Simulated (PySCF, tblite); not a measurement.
# C3H3Br: changes of charge, part 2 of 2

tblite 0.8.0 and PySCF 2.14.0. Atoms count from 0.

## (10) Optimising the geometry at PBE0-D3(BJ)/def2-SVP

This step treats C₃H₃Br+ (doublet), labelled `[CH]=[C+]CBr` (the label fixes atoms and charge, not where charge and spin sit).

The job: settings as JSON, then the geometry in Å.

```
{"job": {"xc": "PBE0", "basis": "def2-SVP", "d3": "d3bj", "grid": 1, "kind": "geom"}, "charge": 1, "multiplicity": 2}
C      1.713628    -0.328596    -0.280568
C      0.522745    -0.172385    -0.104844
C     -0.864650     0.019613     0.102673
Br    -1.423457     1.888067     0.386552
H      2.747538    -0.495813    -0.438535
H     -1.222627    -0.544622     0.981505
H     -1.453595    -0.351869    -0.753975
```

Log:

```text
step   0  E = -2688.99569387  max force = 0.028889
step   1  E = -2688.99773894  max force = 0.005329
step   2  E = -2688.99816929  max force = 0.002327
step   3  E = -2688.99824348  max force = 0.001960
step   4  E = -2688.99826084  max force = 0.001194
step   5  E = -2688.99827092  max force = 0.000416
optimisation converged
```

Run time: 32 s. Hardware: 1 thread of Intel Xeon Platinum 8259CL at 2.50GHz, shared host.

Relaxation path:

| step | energy from step 0 (eV) | largest force component (eV/Å) |
| --- | --- | --- |
| 0 | 0.0000 | 1.4855 |
| 1 | -0.0556 | 0.2740 |
| 2 | -0.0674 | 0.1197 |
| 3 | -0.0694 | 0.1008 |
| 4 | -0.0699 | 0.0614 |
| 5 | -0.0701 | 0.0214 |

Close pairs (by a distance rule), those that changed most:

| bond | before (Å) | after (Å) | change (Å) |
| --- | --- | --- | --- |
| C2–Br3 | 1.971 | 1.902 | -0.068 |
| C0–H4 | 1.059 | 1.084 | +0.024 |
| C0–C1 | 1.214 | 1.230 | +0.016 |
| C2–H6 | 1.104 | 1.117 | +0.013 |
| C2–H5 | 1.104 | 1.117 | +0.013 |
| C1–C2 | 1.416 | 1.417 | +0.001 |

The final coordinates are the input of the step that follows.

| at the end point | value |
| --- | --- |
| point group (found at 0.08 Å tolerance) | Cs |
| rotational constants (GHz, main isotopes) | 25.484, 2.060, 1.928 |
| ⟨S²⟩ | 0.754 |

## (11) Harmonic vibrations (C3H3Br+ (doublet), [CH]=[C+]CBr): PBE0-D3(BJ)/def2-SVP

The job: settings as JSON, then the geometry in Å.

```
{"job": {"xc": "PBE0", "basis": "def2-SVP", "d3": "d3bj", "grid": 2, "kind": "hessian"}, "charge": 1, "multiplicity": 2}
C      1.754695    -0.178529    -0.268323
C      0.541091    -0.076104    -0.096035
C     -0.861093    -0.014076     0.096903
Br    -1.666387     1.683201     0.396610
H      2.824430    -0.262551    -0.419807
H     -1.172325    -0.666648     0.947748
H     -1.399802    -0.471268    -0.767641
```

Log:

```text
coarse grid: 30288 points
cycle   1  E = -2688.9744836495  dE = -3.131e-01  |g| = 2.001e-01  |ddm| = 2.112e+00
cycle   2  E = -2688.9549167839  dE =  1.957e-02  |g| = 2.821e-01  |ddm| = 5.875e-01
cycle   3  E = -2688.9903833017  dE = -3.547e-02  |g| = 1.037e-01  |ddm| = 3.800e-01
cycle   4  E = -2688.9957921109  dE = -5.409e-03  |g| = 5.782e-02  |ddm| = 2.120e-01
cycle   5  E = -2688.9979917779  dE = -2.200e-03  |g| = 2.203e-02  |ddm| = 1.038e-01
cycle   6  E = -2688.9982297456  dE = -2.380e-04  |g| = 7.057e-03  |ddm| = 3.068e-02
cycle   7  E = -2688.9982619637  dE = -3.222e-05  |g| = 1.708e-03  |ddm| = 9.225e-03
cycle   8  E = -2688.9982679162  dE = -5.953e-06  |g| = 8.791e-04  |ddm| = 4.539e-03
final grid: 62816 points
cycle   9  E = -2688.9982659095  dE = -4.912e-07  |g| = 1.332e-03  |ddm| = 3.113e-03
cycle  10  E = -2688.9982554352  dE =  1.047e-05  |g| = 4.123e-03  |ddm| = 8.134e-03
cycle  11  E = -2688.9982679117  dE = -1.248e-05  |g| = 3.497e-04  |ddm| = 5.897e-03
cycle  12  E = -2688.9982681156  dE = -2.039e-07  |g| = 3.598e-04  |ddm| = 8.020e-04
cycle  13  E = -2688.9982683819  dE = -2.663e-07  |g| = 1.544e-04  |ddm| = 1.331e-03
cycle  14  E = -2688.9982684067  dE = -2.480e-08  |g| = 3.870e-05  |ddm| = 3.749e-04
cycle  15  E = -2688.9982684094  dE = -2.663e-09  |g| = 2.275e-05  |ddm| = 9.540e-05
cycle  16  E = -2688.9982684106  dE = -1.199e-09  |g| = 7.250e-06  |ddm| = 9.449e-05
cycle  17  E = -2688.9982684106  dE = -3.001e-11  |g| = 1.879e-06  |ddm| = 1.161e-05
converged SCF energy = -2688.9982684106

mode    cm-1
  1     164.7
  2     276.7
  3     424.9
  4     543.0
  5     668.1
  6     733.7
  7     748.1
  8    1010.2
  9    1029.9
 10    1118.3
 11    1234.2
 12    2127.9
 13    2952.9
 14    2954.7
 15    3409.6
ZPE 116.019  H(298)-E 131.122  G(298)-E 39.071 kJ/mol  S 308.74 J/(mol K)
```

It took 3.1 min on 1 thread of Intel Xeon Platinum 8259CL at 2.50GHz, shared host; peak memory 1.4 GiB.

Zero-point energy 116.02 kJ/mol (xTB gave 112.24).

## (12) Single point (C3H3Br): wB97X-D3(BJ)/ma-def2-TZVP

Geometry: PBE0-D3(BJ)/def2-SVP, that of another charge or spin state.

Settings changed since step 11:

```diff
@@ -1,2 +1,2 @@
-{"job": {"xc": "PBE0", "basis": "def2-SVP", "d3": "d3bj", "grid": 2, "kind": "hessian"}, "charge": 1, "multiplicity": 2}
+{"job": {"kind": "sp", "xc": "wB97X", "basis": "ma-def2-TZVP", "d3": "d3bj", "grid": 2}, "charge": 0, "multiplicity": 1}
 C      1.754695    -0.178529    -0.268323
```

Log:

```text
coarse grid: 30288 points
cycle   1  E = -2690.1673477516  dE = -5.532e-01  |g| = 4.227e-01  |ddm| = 2.389e+00
cycle   2  E = -2690.1838659127  dE = -1.652e-02  |g| = 3.396e-01  |ddm| = 8.655e-01
cycle   3  E = -2690.2069952965  dE = -2.313e-02  |g| = 8.296e-02  |ddm| = 3.934e-01
cycle   4  E = -2690.2083921214  dE = -1.397e-03  |g| = 3.551e-02  |ddm| = 9.111e-02
cycle   5  E = -2690.2087048368  dE = -3.127e-04  |g| = 7.427e-03  |ddm| = 5.233e-02
cycle   6  E = -2690.2087218111  dE = -1.697e-05  |g| = 1.843e-03  |ddm| = 1.915e-02
cycle   7  E = -2690.2087234370  dE = -1.626e-06  |g| = 6.675e-04  |ddm| = 7.031e-03
final grid: 62816 points
cycle   8  E = -2690.2087135295  dE = -1.822e-07  |g| = 4.869e-04  |ddm| = 2.941e-03
cycle   9  E = -2690.2087135690  dE = -3.945e-08  |g| = 4.176e-04  |ddm| = 9.209e-04
cycle  10  E = -2690.2087135925  dE = -2.356e-08  |g| = 6.635e-05  |ddm| = 4.191e-04
cycle  11  E = -2690.2087135964  dE = -3.868e-09  |g| = 6.410e-05  |ddm| = 2.521e-04
converged SCF energy = -2690.2087135964
```

Wall time 10 s (1 thread of Intel Xeon Platinum 8259CL at 2.50GHz, shared host); peak memory 0.64 GiB.

## (13) Single point (C₃H₃Br+ (doublet), [CH]=[C+]CBr): wB97X-D3(BJ)/ma-def2-TZVP

Geometry: PBE0-D3(BJ)/def2-SVP.

Settings changed since step 12:

```diff
@@ -1,2 +1,2 @@
-{"job": {"kind": "sp", "xc": "wB97X", "basis": "ma-def2-TZVP", "d3": "d3bj", "grid": 2}, "charge": 0, "multiplicity": 1}
+{"job": {"kind": "sp", "xc": "wB97X", "basis": "ma-def2-TZVP", "d3": "d3bj", "grid": 2}, "charge": 1, "multiplicity": 2}
 C      1.754695    -0.178529    -0.268323
```

Log:

```text
final grid: 62816 points
cycle   1  E = -2689.8222877251  dE = -1.866e-02  |g| = 1.149e-01  |ddm| = 5.259e-01
cycle   2  E = -2689.8242847293  dE = -1.997e-03  |g| = 9.125e-02  |ddm| = 2.986e-01
cycle   3  E = -2689.8282506723  dE = -3.966e-03  |g| = 2.028e-02  |ddm| = 1.326e-01
cycle   4  E = -2689.8284745898  dE = -2.239e-04  |g| = 6.408e-03  |ddm| = 2.703e-02
cycle   5  E = -2689.8285805806  dE = -1.060e-04  |g| = 5.198e-03  |ddm| = 1.852e-02
cycle   6  E = -2689.8286410320  dE = -6.045e-05  |g| = 4.113e-03  |ddm| = 1.120e-02
cycle   7  E = -2689.8287230021  dE = -8.197e-05  |g| = 4.050e-03  |ddm| = 1.776e-02
cycle   8  E = -2689.8288290692  dE = -1.061e-04  |g| = 3.081e-03  |ddm| = 2.960e-02
cycle   9  E = -2689.8289170176  dE = -8.795e-05  |g| = 2.022e-03  |ddm| = 3.420e-02
cycle  10  E = -2689.8289570239  dE = -4.001e-05  |g| = 1.273e-03  |ddm| = 2.493e-02
cycle  11  E = -2689.8289780056  dE = -2.098e-05  |g| = 4.256e-04  |ddm| = 2.782e-02
cycle  12  E = -2689.8289779535  dE =  5.214e-08  |g| = 5.575e-04  |ddm| = 2.570e-03
cycle  13  E = -2689.8289797104  dE = -1.757e-06  |g| = 2.024e-04  |ddm| = 1.047e-02
cycle  14  E = -2689.8289798183  dE = -1.079e-07  |g| = 1.475e-04  |ddm| = 2.418e-03
cycle  15  E = -2689.8289798849  dE = -6.662e-08  |g| = 5.814e-05  |ddm| = 2.173e-03
cycle  16  E = -2689.8289798957  dE = -1.074e-08  |g| = 3.320e-05  |ddm| = 6.529e-04
cycle  17  E = -2689.8289798966  dE = -9.363e-10  |g| = 1.758e-05  |ddm| = 2.983e-04
converged SCF energy = -2689.8289798966
```

It took 25 s on 1 thread of Intel Xeon Platinum 8259CL at 2.50GHz, shared host; peak memory 0.7 GiB.

## (14) Single point (C₃H₃Br): wB97X-D3(BJ)/ma-def2-TZVP in dichloromethane

Geometry: PBE0-D3(BJ)/def2-SVP.

The job: settings as JSON, then the geometry in Å.

```
{"job": {"kind": "sp", "xc": "wB97X", "basis": "ma-def2-TZVP", "d3": "d3bj", "grid": 2, "solvent": "dichloromethane"}, "charge": 0, "multiplicity": 1}
C      1.711926    -0.330783    -0.277822
C      0.525314    -0.173194    -0.098620
C     -0.892219    -0.003035     0.115084
Br    -1.389570     1.867633     0.396162
H      2.764485    -0.468883    -0.443907
H     -1.232720    -0.544137     1.008049
H     -1.474301    -0.343013    -0.751983
```

Log:

```text
final grid: 62816 points
cycle   1  E = -2690.2206029649  dE = -5.948e-04  |g| = 1.161e-02  |ddm| = 2.705e-01
cycle   2  E = -2690.2206596754  dE = -5.671e-05  |g| = 6.445e-03  |ddm| = 8.516e-02
cycle   3  E = -2690.2206707937  dE = -1.112e-05  |g| = 2.411e-03  |ddm| = 2.224e-02
cycle   4  E = -2690.2206733532  dE = -2.559e-06  |g| = 1.080e-03  |ddm| = 1.723e-02
cycle   5  E = -2690.2206737434  dE = -3.902e-07  |g| = 3.828e-04  |ddm| = 5.334e-03
cycle   6  E = -2690.2206737943  dE = -5.092e-08  |g| = 9.612e-05  |ddm| = 1.076e-03
cycle   7  E = -2690.2206738016  dE = -7.281e-09  |g| = 3.313e-05  |ddm| = 4.639e-04
converged SCF energy = -2690.2206738016
```

Wall time 8.6 s (1 thread of Intel Xeon Platinum 8259CL at 2.50GHz, shared host); peak memory 0.71 GiB.

## (15) Single point (C3H3Br+ (doublet), [CH]=[C+]CBr): wB97X-D3(BJ)/ma-def2-TZVP in dichloromethane

Geometry: PBE0-D3(BJ)/def2-SVP.

The job: settings as JSON, then the geometry in Å.

```
{"job": {"kind": "sp", "xc": "wB97X", "basis": "ma-def2-TZVP", "d3": "d3bj", "grid": 2, "solvent": "dichloromethane"}, "charge": 1, "multiplicity": 2}
C      1.754695    -0.178529    -0.268323
C      0.541091    -0.076104    -0.096035
C     -0.861093    -0.014076     0.096903
Br    -1.666387     1.683201     0.396610
H      2.824430    -0.262551    -0.419807
H     -1.172325    -0.666648     0.947748
H     -1.399802    -0.471268    -0.767641
```

Log:

```text
final grid: 62816 points
cycle   1  E = -2689.9154469193  dE = -1.280e-03  |g| = 2.100e-02  |ddm| = 2.199e-01
cycle   2  E = -2689.9158344690  dE = -3.875e-04  |g| = 1.659e-02  |ddm| = 9.732e-02
cycle   3  E = -2689.9161022625  dE = -2.678e-04  |g| = 7.746e-03  |ddm| = 2.262e-02
cycle   4  E = -2689.9163902341  dE = -2.880e-04  |g| = 6.795e-03  |ddm| = 2.989e-02
cycle   5  E = -2689.9166439523  dE = -2.537e-04  |g| = 5.852e-03  |ddm| = 2.605e-02
cycle   6  E = -2689.9171746604  dE = -5.307e-04  |g| = 3.442e-03  |ddm| = 6.836e-02
cycle   7  E = -2689.9174200643  dE = -2.454e-04  |g| = 1.801e-03  |ddm| = 6.098e-02
cycle   8  E = -2689.9174319288  dE = -1.186e-05  |g| = 1.914e-03  |ddm| = 7.280e-03
cycle   9  E = -2689.9174427349  dE = -1.081e-05  |g| = 1.656e-03  |ddm| = 2.427e-02
cycle  10  E = -2689.9174463176  dE = -3.583e-06  |g| = 2.629e-04  |ddm| = 6.123e-03
cycle  11  E = -2689.9174464559  dE = -1.383e-07  |g| = 1.795e-04  |ddm| = 1.242e-03
cycle  12  E = -2689.9174465012  dE = -4.529e-08  |g| = 4.575e-05  |ddm| = 6.020e-04
cycle  13  E = -2689.9174465067  dE = -5.473e-09  |g| = 3.658e-05  |ddm| = 2.957e-04
converged SCF energy = -2689.9174465067
```

Wall time 20 s (1 thread of Intel Xeon Platinum 8259CL at 2.50GHz, shared host); peak memory 0.71 GiB.

## (16) Changes of charge: wB97X-D3(BJ)/ma-def2-TZVP

This step combines the energies above: geometries from PBE0-D3(BJ)/def2-SVP, zero-point and thermal terms from PBE0-D3(BJ)/def2-SVP.

The job: settings as JSON, then the geometry in Å.

```
{"job": {"kind": "rx", "dirs": [1], "geom": {"xc": "PBE0", "basis": "def2-SVP", "d3": "d3bj", "grid": 1}, "hess": 1, "level": {"xc": "wB97X", "basis": "ma-def2-TZVP", "d3": "d3bj", "solvents": ["dichloromethane"]}}, "charge": 0, "multiplicity": 1}
C      1.711926    -0.330783    -0.277822
C      0.525314    -0.173194    -0.098620
C     -0.892219    -0.003035     0.115084
Br    -1.389570     1.867633     0.396162
H      2.764485    -0.468883    -0.443907
H     -1.232720    -0.544137     1.008049
H     -1.474301    -0.343013    -0.751983
```

Output (the driver's rows laid out field by field):

```text
ionisation and electron attachment, wB97X-D3(BJ)/ma-def2-TZVP // PBE0-D3(BJ)/def2-SVP

row 1
  change                  oxidation
  charge                  1
  multiplicity            2
  vertical_ev             10.5196
  vertical_s2             0.77
  formula                 C3H3Br
  smiles                  [CH]=[C+]CBr
  kept                    yes
  pieces                  1
  point_group             Cs
  adiabatic_electronic_ev 10.4896
  adiabatic_ev            10.4092
  free_energy_ev          10.3899
  s2                      0.759
  bonds_moved             2 3 1.956 1.902; 1 2 1.444 1.417; 0 1 1.21 1.23; 2 5 1.098 1.117
  spin_on                 0 C 0.454; 3 Br 0.235; 1 C 0.169
  charge_moved            3 Br 0.323; 0 C 0.279; 1 C 0.187; 6 H 0.088
  vertical_back_ev        10.3331
  relaxation_parent_ev    0.1565
  relaxation_ion_ev       0.03
  reorganisation_ev       0.1865
  solution                solvent dichloromethane, absolute_potential_v 8.1515, solvation_parent_kj -16.3, solvation_ion_kj -232.27
```

Wall time 8 min (1 thread of Intel Xeon Platinum 8259CL at 2.50GHz, shared host); peak memory 0.71 GiB.

Energy taken up on oxidation, or given off on reduction (eV; adiabatic with zero-point energy):

| change | product | vertical | adiabatic | free energy | reorganisation | ⟨S²⟩ |
| --- | --- | --- | --- | --- | --- | --- |
| oxidation (multiplicity 2) | [CH]=[C+]CBr | 10.52 | 10.41 | 10.39 | 0.19 | 0.76 |

On oxidation to multiplicity 2 charge changes most on Br3 (+0.32 e), C0 (+0.28 e), C1 (+0.19 e); the spin sits on C0 (0.45), Br3 (0.23), C1 (0.17); the bond C2–Br3 goes from 1.956 to 1.902 Å; the absolute potential is 8.15 V in dichloromethane.

## (17) Summary of results

The summary covers parts 1 to 2.

| quantity | value |
| --- | --- |
| strongest single infrared mode (GFN2-xTB) | 1199 cm⁻¹, 38 km/mol |
| zero-point energy (GFN2-xTB) | 28.4 kcal/mol |
| point group | Cs |
| rotational constants (main isotopes) | 21.47, 2.14, 1.97 GHz |
| ionisation energy (wB97X-D3(BJ)/ma-def2-TZVP) | vertical 10.52 eV, adiabatic 10.41 eV |

No mode is imaginary among the 15: a minimum at this level. The strongest single mode, at 1199 cm⁻¹, moves mainly H5 and H6. Unscaled tight-binding wavenumbers are off by several per cent, some by more. Its intensities can rank the bands wrongly. Relaxing lowered the energy by 0.038 eV in 5 steps; the close pair that moved most is C0–H4, from 1.049 to 1.074 Å (PBE0/def2-SVP). Steps that list no spin-orbit terms leave them out, which matters at and beside the heavy atoms. At wB97X-D3(BJ)/ma-def2-TZVP, relaxation with the zero-point term after oxidation moves the energy taken up from 10.52 eV (vertical) to 10.41 eV (adiabatic, with zero-point energy).
